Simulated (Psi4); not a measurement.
# CCSD/def2-SVP (core potential) run of SnSiH4ClF (SMILES [F][SnH]([SiH3])[Cl])

Aim: the vertical ionisation energy of SnSiH4ClF at CCSD/def2-SVP (core potential), from 2 runs. 

The results are computed with Psi4 1.11.

1 further run of the same task is left out (it didn't finish).

### Step 1. The system as given

The species is SnSiH4ClF (8 atoms), meant as a singlet with charge 0. As SMILES, `[F][SnH]([SiH3])[Cl]`. The shape is that of a PBE0-D4/def2-TZVP optimisation.

Bond lengths: F1–Sn2 1.922 Å, Sn2–Si3 2.562 Å, Sn2–Cl4 2.326 Å, Sn2–H5 1.703 Å, Si3–H6 1.483 Å, Si3–H7 1.483 Å, Si3–H8 1.481 Å. Some angles: F1–Sn2–Si3 106.4°, F1–Sn2–Cl4 104.0°, Si3–Sn2–Cl4 108.4°, F1–Sn2–H5 104.3°, Si3–Sn2–H5 125.0°, Cl4–Sn2–H5 106.7°, Sn2–Si3–H6 108.7°, Sn2–Si3–H7 107.9°, Sn2–Si3–H8 107.4°, H6–Si3–H7 110.5°.

### Step 2. A single-point energy at CCSD/def2-SVP (core potential)

Contents of clfh4sisn.dat:

```
memory 1600 mb

molecule system {
  F
  Sn 1 r2
  Si 2 r3 1 a3
  Cl 2 r4 1 a4 3 d4
  H 2 r5 1 a5 4 d5
  H 3 r6 2 a6 5 d6
  H 3 r7 6 a7 2 d7
  H 3 r8 7 a8 6 d8

  r2 = 1.922487
  r3 = 2.562228
  a3 = 106.44127
  r4 = 2.326431
  a4 = 104.01337
  d4 = 114.42866
  r5 = 1.702939
  a5 = 104.32019
  d5 = 111.72705
  r6 = 1.483371
  a6 = 108.72038
  d6 = 56.99108
  r7 = 1.483186
  a7 = 110.46922
  d7 = 118.28278
  r8 = 1.481202
  a8 = 111.04408
  d8 = -123.80896
  symmetry c1
  no_reorient
  no_com
}

set basis def2-SVP
set puream true
set e_convergence 1e-09
set d_convergence 1e-08
set scf_type pk
set num_frozen_docc 15

energy_value, wavefunction = energy('ccsd', return_wfn=True)
```

Started as:

```console
psi4 clfh4sisn.dat clfh4sisn.out -n 1
```

clfh4sisn.out:

```text
[...]
    !!!  WARNING: ECP capability is in beta. Please check occupations closely.  !!!
[...]
  Running in c1 symmetry.
[...]
  Nuclear repulsion =  326.570988902314582
[...]
  Multiplicity = 1
[...]
  Nalpha       = 33
  Nbeta        = 33
[...]
    Number of basis functions: 96
[...]
   @RHF iter   1: -1063.20904349184070   -2.22421e+00   4.32935e-03 ADIIS/DIIS
[...]
   @RHF iter  11: -1063.29486870571577   -9.77707e-12   4.98553e-09 DIIS
[...]
    Orbital Energies [Eh]
    ---------------------
    Doubly Occupied:
       1A   -104.777512     2A    -68.792198     3A    -26.226632
       4A    -10.540149     5A     -8.014640     6A     -8.012160
       7A     -8.012110     8A     -6.165427     9A     -5.918728
      10A     -4.275761    11A     -4.275065    12A     -4.275017
      13A     -4.110600    14A     -4.108649    15A     -4.105682
      16A     -1.499452    17A     -1.381553    18A     -1.374330
      19A     -1.373387    20A     -1.371488    21A     -1.358126
      22A     -1.063268    23A     -0.763080    24A     -0.680182
      25A     -0.602135    26A     -0.599162    27A     -0.565081
      28A     -0.522158    29A     -0.519053    30A     -0.487172
      31A     -0.466689    32A     -0.454150    33A     -0.409479
[...]
  @RHF Final Energy: -1063.29486870571577
   => Energetics <=
    Nuclear Repulsion Energy =            326.5709889023145820
    One-Electron Energy =               -2205.5311677955460254
    Two-Electron Energy =                 815.6653101875157290
    Total Energy =                      -1063.2948687057155439
[...]
 Multipole Moments:
 ------------------------------------------------------------------------------------
     Multipole            Electronic (a.u.)      Nuclear  (a.u.)        Total (a.u.)
 ------------------------------------------------------------------------------------
 L = 1.  Multiply by 2.5417464519 to convert [e a0] to [Debye]
 Dipole X            :        -21.8548841           20.9746137           -0.8802704
 Dipole Y            :         21.9472063          -22.8039446           -0.8567383
 Dipole Z            :         -5.2534209            6.3182661            1.0648452
 Magnitude           :                                                    1.6256604
[...]
      * MP2 total energy                      = -1063.822402914807071
[...]
      * CCSD total energy                     = -1063.870029773921260
[...]
```

It took 54 s on 1 thread of Intel Xeon Platinum 8259CL at 2.50GHz (Skylake/Cascade Lake), shared host; peak memory 0.66 GiB.

### Step 3. The doublet cation, same level

Contents of clfh4sisn.xyz:

```xyz
8
ClFH4SiSn
F     -2.164400     1.207300     0.065000
Sn    -0.491100     0.743900    -0.760400
Si     0.772400    -0.710700     0.928600
Cl    -1.103700    -0.588800    -2.566200
H      0.081000     2.212200    -1.406000
H      1.077500     0.107800     2.127500
H      2.025400    -1.174900     0.284900
H     -0.104900    -1.854000     1.270900
```

Contents of run.py:

```python
import numpy as np
from ase.calculators.psi4 import Psi4
from ase.io import read

atoms = read('clfh4sisn.xyz')
calc = Psi4(atoms=atoms, method='ccsd', basis='def2-SVP', memory='1600MB', num_threads=1, charge=1, multiplicity=2, label='clfh4sisn', reference='uhf')
calc.psi4.set_options({'puream': True, 'e_convergence': 1e-09, 'd_convergence': 1e-08, 'scf_type': 'pk', 'num_frozen_docc': 15, 'maxiter': 100})
atoms.calc = calc

print(f'energy: {atoms.get_potential_energy():.6f} eV')
```

Started as:

```console
python run.py
```

clfh4sisn.dat:

```text
[...]
    !!!  WARNING: ECP capability is in beta. Please check occupations closely.  !!!
[...]
  Running in c1 symmetry.
[...]
  Nuclear repulsion =  326.570951289136190
[...]
  Multiplicity = 2
[...]
  Nalpha       = 33
  Nbeta        = 32
[...]
    Number of basis functions: 96
[...]
   @UHF iter   1: -1062.79150051063175   -1.80100e+00   4.65140e-03 DIIS/ADIIS
[...]
   @UHF iter  23: -1062.91492560348047   -5.22959e-12   5.53914e-09 DIIS
[...]
   @S^2 Observed:                7.801680396E-01
[...]
    Orbital Energies [Eh]
    ---------------------
    Alpha Occupied:
       1A   -105.001807     2A    -69.023805     3A    -26.424034
       4A    -10.762591     5A     -8.240984     6A     -8.233960
       7A     -8.232897     8A     -6.399084     9A     -6.155055
      10A     -4.514689    11A     -4.505921    12A     -4.505864
      13A     -4.350529    14A     -4.342453    15A     -4.340572
      16A     -1.699445    17A     -1.618449    18A     -1.614684
      19A     -1.609159    20A     -1.605168    21A     -1.583460
      22A     -1.280934    23A     -1.003689    24A     -0.890317
      25A     -0.797665    26A     -0.790202    27A     -0.767961
      28A     -0.732042    29A     -0.725213    30A     -0.710017
      31A     -0.685752    32A     -0.659404    33A     -0.655718
[...]
  @UHF Final Energy: -1062.91492560348047
   => Energetics <=
    Nuclear Repulsion Energy =            326.5709512891361896
    One-Electron Energy =               -2191.0515606486196702
    Two-Electron Energy =                 801.5656837560028407
    Total Energy =                      -1062.9149256034806967
  UHF NO Occupations:
  HONO-2 :   31  A 1.9950955
  HONO-1 :   32  A 1.9912342
[...]
 Multipole Moments:
 ------------------------------------------------------------------------------------
     Multipole            Electronic (a.u.)      Nuclear  (a.u.)        Total (a.u.)
 ------------------------------------------------------------------------------------
 L = 1.  Multiply by 2.5417464519 to convert [e a0] to [Debye]
 Dipole X            :         -0.0624878            2.5616586            2.4991708
 Dipole Y            :         29.9695074          -30.5760767           -0.6065694
 Dipole Z            :         -6.3841214            7.6430655            1.2589441
 Magnitude           :                                                    2.8633409
[...]
      * MP2 total energy                      = -1063.437279863615458
[...]
      * CCSD total energy                     = -1063.486254418225371
```

Standard output:

```text
energy: -28938.935001 eV
```

Wall time 3.2 min (1 thread of Intel Xeon Platinum 8259CL at 2.50GHz (Skylake/Cascade Lake), shared host); peak memory 0.67 GiB.

### Step 4. What came out

At CCSD/def2-SVP (core potential), 15 core orbitals frozen:

| quantity | value |
| --- | --- |
| singlet SnSiH4ClF: total energy | -1063.87003 Eh |
| singlet SnSiH4ClF: HOMO energy (Hartree–Fock orbitals) | -11.14 eV |
| singlet SnSiH4ClF: LUMO energy (Hartree–Fock orbitals) | 2.16 eV |
| singlet SnSiH4ClF: HOMO–LUMO gap (Hartree–Fock orbitals) | 13.30 eV |
| singlet SnSiH4ClF: correlation energy (15 core orbitals frozen) | -575.2 mEh |
| singlet SnSiH4ClF: T1 diagnostic | 0.012 |
| doublet cation: total energy | -1063.48625 Eh |
| doublet cation: HOMO energy (Hartree–Fock orbitals) (highest over α and β) | -17.10 eV |
| doublet cation: LUMO energy (Hartree–Fock orbitals) (lowest over α and β) | -9.50 eV |
| doublet cation: correlation energy (15 core orbitals frozen) | -571.3 mEh |
| doublet cation: ⟨S²⟩ of the reference determinant | 0.780 |
| doublet cation: T1 diagnostic | 0.040 |
| vertical ionisation energy (to the doublet cation) | 10.443 eV |

In words: The vertical ionisation energy comes to 10.44 eV (241 kcal/mol).
